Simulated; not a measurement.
# PNO: one candidate structure, part 2 of 2

Where does PNO go from the start given, EuBrO type (P4/nmm, No. 129)?

DFT PBE, scalar-relativistic, plane waves, PAW.

## Step 4: Relaxing cell and atoms

File input.yaml:

```yaml
crystal:
  lattice:
    - [3.0370320414, 0.0, 0.0]
    - [0.0, 3.0370320414, 0.0]
    - [0.0, 0.0, 6.3001960582]
  atoms:
    - { symbol: P, position: [0.0, 0.5, 0.1885265485] }
    - { symbol: P, position: [0.5, 0.0, 0.8114734515] }
    - { symbol: "N", position: [0.0, 0.5, 0.6903074318], spin: 0.62 }
    - { symbol: "N", position: [0.5, 0.0, 0.3096925682], spin: 0.62 }
    - { symbol: O, position: [0.0, 0.0, 0.0] }
    - { symbol: O, position: [0.5, 0.5, 0.0] }
basis:
  ecutwfc: 420
kpoints:
  mp_grid: { grid: [12, 12, 6] }
hamiltonian:
  xc: pbe
scf:
  occupations: { method: gaussian, width: 0.1 }
output:
  forces: true
  stress: true
  eigenvalues: true
  populations: true
magnetization:
  spin_polarized: true
relax:
  adjacent_minimum: "off"
  f_tol: 0.01
  max_steps: 80
  cell: { stress_tol: 0.05 }
```

On the command line:

```
$ dft run input.yaml --threads 1 --pin off --max-ram 2560MiB --backend cpu --events-out ev --progress --plain --runs-dir out
```

Standard output:

```text
Warning: RAYON_NUM_THREADS=1 ignored (pool sized by the plan → 1); use --threads N
Engine: dft, x86_64-unknown-linux-gnu
Pseudopotentials: kind: paw
Pseudopotential: P, paw, valence charge 5, recommended cutoff 420 eV (normal), P.paw
Pseudopotential: N, paw, valence charge 5, recommended cutoff 420 eV (normal), N.paw
Pseudopotential: O, paw, valence charge 6, recommended cutoff 420 eV (normal), O.paw
Functional definition: PBE
  parameter kappa = 0.804
  parameter beta = 0.06672455060314922
  exchange = pbe_x(kappa = kappa, mu = beta*pi^2/3)
  correlation = pbe_c(beta = beta)
Crystal: 6 atoms, lattice volume = 58.110 Å³
Basis set: ecut = 420 eV, 1117 PW (Γ), exchange–correlation on 48×48×90 points (8 copies of the dense FFT grid, shifted against one another)
Bands: 23, of which v1, the nominal top of the filled ones, is band 16 counted from 1 (15 counted from 0)
Symmetry: 16 space group operations
Space group: P4/nmm (ITA 129), of the structure as read, at distance tolerance 3.9e-5 Å
Magnetic group: BNS 129.411 (UNI 1071), of the structure as read, at distance tolerance 3.9e-5 Å
k-points: 112 of 864
Non-local potential: P, projectors of the file, l = 0: 2, l = 1: 2, l = 2: 2
Non-local potential: N, projectors of the file, l = 0: 2, l = 1: 2, l = 2: 1
Non-local potential: O, projectors of the file, l = 0: 2, l = 1: 2, l = 2: 1
PAW form: soft (Blöchl's): semilocal exchange-correlation on the pseudo side does not see the compensation charge
PAW one-centre angular grid: P, 110 points (default); XC on 64 Gauss nodes
PAW one-centre angular grid: N, 110 points (default); XC on 64 Gauss nodes
PAW one-centre angular grid: O, 110 points (default); XC on 64 Gauss nodes
Initial density: superposition of atomic densities (chi_scale 0.1, normalization cell, long waves kept (reshape's long-wave potential 0.70 eV rms))
Starting moments: Σ|m| = 1.24 μB on 2 of 6 sites
Initial wavefunctions: pseudopotential atomic-orbital guess
Functional: x = pbe(κ = 0.804, μ = 0.2195149727645171), c = pbe(β = 0.06672455060314922)
SCF iter   1: F=—  HF=-3405.919285 eV  |F-HF|=—  |Δ(HF+E_count)|=         —  Δρ=8.89e-2 (↑6.46e-2 ↓8.89e-2)  dr2=3.30e1  dr2_m=1.37e-1  M=0.428 μB ∫|m|=0.507 μB  β_m=0.30  ethr=3.10e-3  ⟨swp⟩=5.6  Hψ=25056  notcnv=0  defer=10
preconditioner: auto → Kerker (q_TF=auto, 2.470 Å⁻¹)  [metal: Δε(μ)=0.006 eV  Ē_g=12.354 eV  σ=0.100 eV  W_gap=0.03  n_scr=16 (ndim 8)  ℏωp=27.6 eV  f_vac=0.000  D(μ)=2.59/eV (n_scr^D=16)]
spin=Collinear: Kerker preconditioning applied to the charge; magnetization (m = ρ↑ − ρ↓) channel mixes plain (no charge-response kernel on spin).
SCF iter   2: F=—  HF=-3403.199905 eV  |F-HF|=—  |Δ(HF+E_count)|=    2.72e0  Δρ=3.60e-2 (↑3.60e-2 ↓3.57e-2)  dr2=3.42e0  dr2_m=6.46e-2  M=0.818 μB ∫|m|=0.882 μB  β_m=0.30  ethr=3.10e-3  ⟨swp⟩=3.0  Hψ=12086  notcnv=0  defer=287
SCF iter   3: F=—  HF=-3402.746236 eV  |F-HF|=—  |Δ(HF+E_count)|=   4.54e-1  Δρ=2.20e-2 (↑2.09e-2 ↓2.20e-2)  dr2=1.95e0  dr2_m=4.81e-2  M=0.886 μB ∫|m|=0.945 μB  β_m=0.30  ethr=3.10e-3  ⟨swp⟩=2.7  Hψ=10634  notcnv=0  defer=299
SCF iter   4: F=—  HF=-3402.459441 eV  |F-HF|=—  |Δ(HF+E_count)|=   2.87e-1  Δρ=1.52e-2 (↑1.21e-2 ↓1.52e-2)  dr2=8.44e-1  dr2_m=4.05e-2  M=0.950 μB ∫|m|=1.012 μB  β_m=1.00  ethr=3.10e-3  ⟨swp⟩=2.1  Hψ=8762  notcnv=0  defer=296
SCF iter   5: F=—  HF=-3402.324399 eV  |F-HF|=—  |Δ(HF+E_count)|=   1.35e-1  Δρ=9.13e-3 (↑9.13e-3 ↓9.01e-3)  dr2=5.04e-2  dr2_m=2.61e-2  M=1.116 μB ∫|m|=1.187 μB  β_m=1.00  ethr=2.64e-3  ⟨swp⟩=2.8  Hψ=8869  notcnv=0  defer=283
SCF iter   6: F=—  HF=-3402.346732 eV  |F-HF|=—  |Δ(HF+E_count)|=   2.23e-2  Δρ=6.46e-3 (↑6.15e-3 ↓6.46e-3)  dr2=2.92e-2  dr2_m=1.11e-2  M=1.244 μB ∫|m|=1.320 μB  β_m=1.00  ethr=1.57e-4  ⟨swp⟩=2.2  Hψ=8874  notcnv=0  defer=276
SCF iter   7: F=—  HF=-3402.361801 eV  |F-HF|=—  |Δ(HF+E_count)|=   1.51e-2  Δρ=3.43e-3 (↑3.43e-3 ↓2.66e-3)  dr2=8.24e-3  dr2_m=3.56e-3  M=1.319 μB ∫|m|=1.400 μB  β_m=1.00  ethr=9.11e-5  ⟨swp⟩=2.0  Hψ=8612  notcnv=0  defer=276
SCF iter   8: F=—  HF=-3402.370505 eV  |F-HF|=—  |Δ(HF+E_count)|=   8.70e-3  Δρ=1.94e-3 (↑1.63e-3 ↓1.94e-3)  dr2=1.54e-3  dr2_m=1.22e-3  M=1.358 μB ∫|m|=1.447 μB  β_m=0.30  ethr=2.57e-5  ⟨swp⟩=1.8  Hψ=6723  notcnv=0  defer=276
Mixer restart at iter 8: flushing history
spin-set hold released at iteration 8 (site moments contracting): the magnetisation degrees of freedom join the quasi-Newton model from the next iteration; the mixer history was flushed
SCF iter   9: F=—  HF=-3402.377446 eV  |F-HF|=—  |Δ(HF+E_count)|=   6.94e-3  Δρ=1.76e-3 (↑1.36e-3 ↓1.76e-3)  dr2=8.56e-4  dr2_m=1.05e-3  M=1.367 μB ∫|m|=1.459 μB  β_m=0.65  ethr=4.80e-6  ⟨swp⟩=1.5  Hψ=5707  notcnv=0  defer=276
SCF iter  10: F=—  HF=-3402.386233 eV  |F-HF|=—  |Δ(HF+E_count)|=   8.79e-3  Δρ=7.65e-4 (↑7.65e-4 ↓7.42e-4)  dr2=2.74e-4  dr2_m=2.32e-4  M=1.400 μB ∫|m|=1.503 μB  β_m=0.74  ethr=2.67e-6  ⟨swp⟩=2.2  Hψ=8258  notcnv=0  defer=276
SCF iter  11: F=—  HF=-3402.386472 eV  |F-HF|=—  |Δ(HF+E_count)|=   2.38e-4  Δρ=3.69e-4 (↑2.13e-4 ↓3.69e-4)  dr2=5.49e-5  dr2_m=3.43e-5  M=1.408 μB ∫|m|=1.516 μB  β_m=0.87  ethr=8.56e-7  ⟨swp⟩=2.0  Hψ=8209  notcnv=0  defer=275
SCF iter  12: F=—  HF=-3402.386548 eV  |F-HF|=—  |Δ(HF+E_count)|=   7.62e-5  Δρ=6.40e-5 (↑6.40e-5 ↓2.78e-5)  dr2=4.94e-6  dr2_m=4.63e-7  M=1.411 μB ∫|m|=1.522 μB  β_m=0.87  ethr=1.72e-7  ⟨swp⟩=2.0  Hψ=8063  notcnv=0  defer=277
SCF iter  13: F=—  HF=-3402.386548 eV  |F-HF|=—  |Δ(HF+E_count)|=   1.79e-7  Δρ=2.38e-5 (↑2.12e-5 ↓2.38e-5)  dr2=1.12e-6  dr2_m=2.87e-8  M=1.412 μB ∫|m|=1.522 μB  β_m=0.83  ethr=1.54e-8  ⟨swp⟩=2.2  Hψ=8129  notcnv=0  defer=277
SCF iter  14: F=—  HF=-3402.386548 eV  |F-HF|=—  |Δ(HF+E_count)|=   8.32e-8  Δρ=7.65e-6 (↑5.14e-6 ↓7.65e-6)  dr2=1.05e-7  dr2_m=5.46e-9  M=1.412 μB ∫|m|=1.523 μB  β_m=0.92  ethr=3.49e-9  ⟨swp⟩=2.1  Hψ=7255  notcnv=0  defer=277
iter 15 did not close the SCF: its close was put off until two iterations running show no level that it waits for move by more than its bar (scf_convergence_deferred on its scf_iter line)
SCF iter  15: F=-3402.386548 eV  HF=-3402.386548 eV  |F-HF|=6.25e-10  |Δ(HF+E_count)|=   3.43e-8  Δρ=1.11e-6 (↑8.04e-7 ↓1.11e-6)  dr2=2.65e-9  dr2_m=1.40e-10  M=1.412 μB ∫|m|=1.523 μB  β_m=0.96  ethr=3.13e-10  ⟨swp⟩=11.2  Hψ=24963  notcnv=0
iter 16 did not close the SCF: its close was put off until two iterations running show no level that it waits for move by more than its bar (scf_convergence_deferred on its scf_iter line)
SCF iter  16: F=-3402.386548 eV  HF=-3402.386548 eV  |F-HF|=1.82e-11  |Δ(HF+E_count)|=  8.70e-10  Δρ=2.01e-7 (↑2.01e-7 ↓1.95e-7)  dr2=8.40e-11  dr2_m=1.07e-11  M=1.412 μB ∫|m|=1.523 μB  β_m=0.98  ethr=8.29e-12  ⟨swp⟩=1.0  Hψ=13962  notcnv=0
SCF iter  17: F=-3402.386548 eV  HF=-3402.386548 eV  |F-HF|=8.64e-12  |Δ(HF+E_count)|=  2.46e-11  Δρ=6.94e-8 (↑3.98e-8 ↓6.94e-8)  dr2=1.55e-11  dr2_m=3.64e-13  M=1.412 μB ∫|m|=1.523 μB  ethr=1.00e-12  ⟨swp⟩=1.0  Hψ=12281  notcnv=0
SCF 1 converged in 17 iterations: F = -3402.386548 eV  dr2 = 1.55e-11
relax step   1: F+E_penalty+E_count = -3402.38654797 eV  Δ(F+E_penalty+E_count) = +0.000e0 eV  max|allowed force component| = 1.511e-2 eV/Å  Δτ_max = 0.0000 Å  P = +0.048 GPa  Ω = 58.110 Å³  (17 SCF iters, dr2 threshold 1.00e-7 eV, accepted)
[... 16 lines left out ...]
relax step   2: F+E_penalty+E_count = -3402.38576949 eV  Δ(F+E_penalty+E_count) = +7.785e-4 eV  max|allowed force component| = 2.291e-3 eV/Å  Δτ_max = 0.0081 Å  P = -0.007 GPa  Ω = 58.362 Å³  energy of the carried Pulay correction = -1.093e-3 eV  (7 SCF iters, dr2 threshold 3.75e-7 eV, accepted)
[... 12 lines left out ...]
relax step   3: F+E_penalty+E_count = -3402.38686528 eV  Δ(F+E_penalty+E_count) = -1.096e-3 eV  max|allowed force component| = 2.035e-3 eV/Å  Δτ_max = 0.0000 Å  P = +0.027 GPa  Ω = 58.362 Å³  stress off target by 7.47e-2 GPa  SCF on the basis re-selected at this cell (its energy is not comparable with the rows above)  (6 SCF iters)
[... 14 lines left out ...]
relax step   4: F+E_penalty+E_count = -3402.38628911 eV  Δ(F+E_penalty+E_count) = +5.762e-4 eV  max|allowed force component| = 2.931e-3 eV/Å  Δτ_max = 0.0050 Å  P = +0.013 GPa  Ω = 58.508 Å³  energy of the carried Pulay correction = -6.291e-4 eV  (7 SCF iters, dr2 threshold 1.40e-8 eV, accepted)
[... 11 lines left out ...]
relax step   5: F+E_penalty+E_count = -3402.38696435 eV  Δ(F+E_penalty+E_count) = -6.752e-4 eV  max|allowed force component| = 3.102e-3 eV/Å  Δτ_max = 0.0000 Å  P = +0.022 GPa  Ω = 58.508 Å³  stress off target by 5.92e-2 GPa  SCF on the basis re-selected at this cell (its energy is not comparable with the rows above)  (6 SCF iters)
[... 12 lines left out ...]
relax step   6: F+E_penalty+E_count = -3402.38675571 eV  Δ(F+E_penalty+E_count) = +2.086e-4 eV  max|allowed force component| = 1.128e-3 eV/Å  Δτ_max = 0.0012 Å  P = +0.005 GPa  Ω = 58.559 Å³  energy of the carried Pulay correction = -2.154e-4 eV  (6 SCF iters, dr2 threshold 8.76e-9 eV, accepted)
[... 13 lines left out ...]
relax step   7: F+E_penalty+E_count = -3402.38697377 eV  Δ(F+E_penalty+E_count) = -2.181e-4 eV  max|allowed force component| = 1.102e-3 eV/Å  Δτ_max = 0.0000 Å  P = +0.007 GPa  Ω = 58.559 Å³  stress off target by 9.93e-3 GPa  SCF on the basis re-selected at this cell (its energy is not comparable with the rows above)  (8 SCF iters)
basis re-selected at this cell: Δ(F+E_penalty+E_count) = -2.181e-4 eV, ΔP = +0.002 GPa vs the last step (what re-selecting the basis moved, of the pressure what is left beyond the Pulay correction that the steps carried, after the strain that the cell walked since its last selection, with what the two solves' SCF thresholds leave and, on support functions, any second-order correction that the steps lacked; it is no measure of the basis error at this ecutwfc). This SCF's stress stands 9.93e-3 GPa from its target on what of the cell is left free (relax.cell.stress_tol is 5.00e-2 GPa) and its largest allowed force component is 1.10e-3 eV/Å (relax.f_tol is 1.00e-2 eV/Å): within both
SCF converged after 8 iterations
Magnetization: 1.4140 μB (16.7070 up, 15.2930 down)
Absolute magnetization: 1.5288 μB (∫|ρ↑−ρ↓|, with the PAW one-centre terms)
Spin contamination: 0.0595 ħ² per cell (⟨S²⟩ above its minimum at these occupations)
Per-site moments (μB) at R_I (Å): [(-0.01100750624907446, 0.7952477975970053), (-0.01100750624907448, 0.7952477975970053), (0.5820266011797496, 0.9400448790918075), (0.5820266011797497, 0.9400448790918075), (0.05223638594274011, 0.7952477975970053), (0.05223638594274005, 0.7952477975970053)]
Free energy (F): -3402.386974 eV
Harris-Foulkes:  -3402.386974 eV  (|F-HF|=9.09e-12)
Internal energy: -3402.379546 eV  (E = F + TS)
E sigma→0 (E₀):  -3402.383260 eV
Entropy (-TS):   -0.007428 eV (-1.238 meV/atom)
Fermi energy:    8.975608 eV
--- Per-component energies (eV) ---
  E_band       = 27.344207
  E_kinetic    = 745.048577
  E_local      = -1635.534729  (includes V_loc(G=0)·N_el)
  E_nonlocal   = 252.940849
  E_hartree    = 622.402638
  E_xc         = -387.285874
  E_vxc        = -458.732355  (∫ρ·V_xc dr)
  E_paw        = -1705.747959  (= ΣΔE_a)
  E_vpaw       = -121.188195  (= ΣTr[D̂ρ^β])
  E_aug_tail   = 0.004935  (compensation charges beyond the density's cutoff)
  E_ewald      = -1294.207983
  E_smearing   = -0.007428  (= −TS)
  E_closure    = 0.000000  (closes the sum)
  Σ components = -3402.386974   (vs F -3402.386974, Δ=0.00e0)
--- Forces (eV/Å), atoms counted from 1 ---
  atom   1  P      0.00000000     0.00000000     0.00065861
  atom   2  P      0.00000000     0.00000000    -0.00065861
  atom   3  N      0.00000000     0.00000000     0.00110172
  atom   4  N      0.00000000     0.00000000    -0.00110172
  atom   5  O      0.00000000     0.00000000     0.00000000
  atom   6  O      0.00000000     0.00000000     0.00000000
  max |Σ_I F_I| component: 2.17e-19 eV/Å
--- Stress (GPa, compression-positive) ---
        0.009928       0.000000       0.000000
        0.000000       0.009928       0.000000
        0.000000       0.000000       0.001484
  P = ⅓ Tr σ = 0.0071 GPa (0.071 kbar)
--- Band table (eV; the first three rows and the last of 224) ---
  k-point 0 ↑: bands = ["-15.2111", "-8.8395", "-7.2961", "-5.7218", "-0.8245", "0.0553", "0.0553", "4.1493", "4.5481", "6.0366", "6.0366", "6.2970", "6.8039", "7.2114", "7.2114", "7.4394", "7.4394", "8.0610", "12.1925", "13.4240", "14.8166", "14.8166", "16.5984"]
  k-point 1 ↑: bands = ["-15.2103", "-8.8395", "-7.3708", "-5.5902", "-0.9133", "0.0564", "0.0564", "4.1488", "4.4750", "6.0095", "6.0095", "6.0623", "7.1577", "7.1577", "7.2001", "7.5340", "7.5340", "8.1639", "12.0673", "13.3362", "14.8030", "14.8030", "16.5846"]
  k-point 2 ↑: bands = ["-15.2086", "-8.8395", "-7.4968", "-5.3420", "-1.0993", "0.0584", "0.0584", "4.1479", "4.3574", "5.8172", "5.9575", "5.9575", "7.1016", "7.1016", "7.6684", "7.6684", "7.8128", "8.3248", "11.8055", "13.1471", "14.7752", "14.7752", "16.5569"]
  k-point 111 ↓: bands = ["-11.5351", "-11.5351", "-4.4422", "-4.4422", "-2.5901", "-2.5901", "0.0484", "0.0484", "4.2393", "4.2393", "4.6830", "4.6830", "6.8340", "6.8340", "8.1949", "8.1949", "8.9416", "8.9416", "14.9906", "14.9906", "15.8126", "15.8126", "17.5735"]
--- Relaxed structure (4 steps of the walk, 4 accepted, 3 SCFs on fresh bases) ---
  F+E_penalty+E_count = -3402.38697377 eV   max|allowed force component| = 1.102e-3 eV/Å   (the final SCF, on the basis selected at the relaxed cell)
  cell:  # Å, volume = 58.5585 Å³
    - [3.035997167888629, -8.84823976586458e-36, 0.0]
    - [-8.84823976586458e-36, 3.035997167888629, 0.0]
    - [0.0, 0.0, 6.353125460950991]
  atoms:
    - { symbol: P, position: [-3.994393715679685e-36, 0.5, 0.18706295218726152] }
    - { symbol: P, position: [0.5, 5.0575010870362955e-37, 0.8129370478127385] }
    - { symbol: N, position: [1.2076074024147887e-36, 0.5, 0.6925747412673887] }
    - { symbol: N, position: [0.5, -1.4759646029514086e-36, 0.3074252587326114] }
    - { symbol: O, position: [-1.548214618480498e-37, 5.367144010732394e-37, -5.736340914208165e-21] }
    - { symbol: O, position: [0.5, 0.5, -5.736340914207065e-21] }
--- Löwdin populations: 6 sites ---
  site symbol       q [e]    m [muB]
     0      P      3.6883    -0.0377
     1      P      3.6883    -0.0377
     2      N      5.5284     0.7011
     3      N      5.5284     0.7011
     4      O      6.5728     0.0464
     5      O      6.5728     0.0464
  spilling = 0.013161 (of n_electrons = 32.000000)
```

Run time: 40 s. Hardware: 1 thread of AMD EPYC 9R45 (Zen 5), shared host; peak memory 0.58 GiB.

The steps of the relaxation:

| step | E - E(step 1) (eV/cell) | largest force component (eV/Å) | pressure (GPa) | volume (Å³) |
| --- | --- | --- | --- | --- |
| 1 | 0.0000 | 0.0151 | 0.05 | 58.11 |
| 2 | 0.0008 | 0.0023 | -0.01 | 58.36 |
| 3 | -0.0003 | 0.0020 | 0.03 | 58.36 |
| 4 | 0.0003 | 0.0029 | 0.01 | 58.51 |
| 5 | -0.0004 | 0.0031 | 0.02 | 58.51 |
| 6 | -0.0002 | 0.0011 | 0.01 | 58.56 |
| 7 | -0.0004 | 0.0011 | 0.01 | 58.56 |

Step 1 is the start. Steps 3, 5, 7 each repeat the geometry before them on a plane-wave basis chosen anew, so the energy can jump there without any move.

|  | before | after | change |
| --- | --- | --- | --- |
| a (Å) | 3.037 | 3.036 | 0.0 % |
| b (Å) | 3.037 | 3.036 | 0.0 % |
| c (Å) | 6.300 | 6.353 | +0.8 % |
| volume (Å³/atom) | 9.69 | 9.76 | +0.8 % |
| shortest distance (Å) | 1.928 | 1.928 | 0.0 % |
| space group (0.01 Å) | P4/nmm | P4/nmm | same |

The run keeps the 16 symmetry operations of the start, so it could not have lowered the symmetry.

By site:

```
atom  moment in the atom's sphere (μB)  Löwdin electrons
  P1                             -0.01              3.69
  P2                             -0.01              3.69
  N3                              0.58              5.53
  N4                              0.58              5.53
  O5                              0.05              6.57
  O6                              0.05              6.57
```

The Löwdin counts miss 0.42 of the 32 electrons, which the atomic orbitals do not span, so they are no charges.

## Step 5: The same system, input altered

File input.yaml:

```yaml
crystal:
  lattice:
    - [3.0359971679, 0.0, 0.0]
    - [0.0, 3.0359971679, 0.0]
    - [0.0, 0.0, 6.353125461]
  atoms:
    - { symbol: P, position: [0.0, 0.5, 0.1870629522] }
    - { symbol: P, position: [0.5, 0.0, 0.8129370478] }
    - { symbol: "N", position: [0.0, 0.5, 0.6925747413], spin: 0.62 }
    - { symbol: "N", position: [0.5, 0.0, 0.3074252587], spin: 0.62 }
    - { symbol: O, position: [0.0, 0.0, 0.0] }
    - { symbol: O, position: [0.5, 0.5, 0.0] }
basis:
  ecutwfc: 420
kpoints:
  mp_grids: { grid: [12, 12, 6] }
hamiltonian:
  xc: pbe
scf:
  occupations: { method: gaussian, width: 0.1 }
  max_iter: 80
output:
  forces: true
  eigenvalues: true
  stress: true
magnetization:
  spin_polarized: true
```

On the command line:

```
$ dft run input.yaml --threads 1 --pin off --max-ram 2560MiB --backend cpu --events-out ev --progress --plain --runs-dir out
```

Standard output:

```text
Error: YAML parse error: error: line 16 column 3: unknown field `mp_grids`, expected one of mp_grid, list, band_path, initial_grid, further_shifts
  --> <input>:16:3
   |
14 |   ecutwfc: 420
15 | kpoints:
16 |   mp_grids: { grid: [12, 12, 6] }
   |   ^ unknown field `mp_grids`, expected one of mp_grid, list, band_path, initial_grid, further_shifts
17 | hamiltonian:
18 |   xc: pbe
   |
```

It took 0.01 s on 1 thread of AMD EPYC 9R45 (Zen 5), shared host; peak memory 0.029 GiB.

## Step 6: Diagnosis

Nothing was computed: the input was turned down at the start. Its message: «line 16 column 3: unknown field `mp_grids`, expected one of mp_grid, list, band_path, initial_grid, further_shifts»

The suspect setting: kpoints.mp_grids.grid is [12, 12, 6]; kpoints.mp_grid.grid is missing. A key is misspelt, and the program accepts no key that it doesn't know.

The cure: correct the name of the key.

## Step 7: Results

What follows sums up all 2 parts. Changes of volume or cell count from the first structure of part 1.

Formation energies count from the elements, computed with the same settings in runs not shown here.

```
                          quantity                                                                      value
                              cell  a = 3.036 Å, b = 3.036 Å, c = 6.353 Å, α = 90.00°, β = 90.00°, γ = 90.00°
                       space group                                                           P4/nmm (No. 129)
                            volume                                                               9.76 Å³/atom
                   gap on the mesh                                                               none (metal)
formation energy from the elements                                                             +1.155 eV/atom
                    largest moment                                                                    0.58 μB
```

What this shows: The space group stayed P4/nmm, and from the first guess the volume went from 12.07 to 9.76 Å³/atom. The formation energy of +1.15 eV/atom is positive, so the elements lie lower than this structure; another structure of the compound can lie lower.
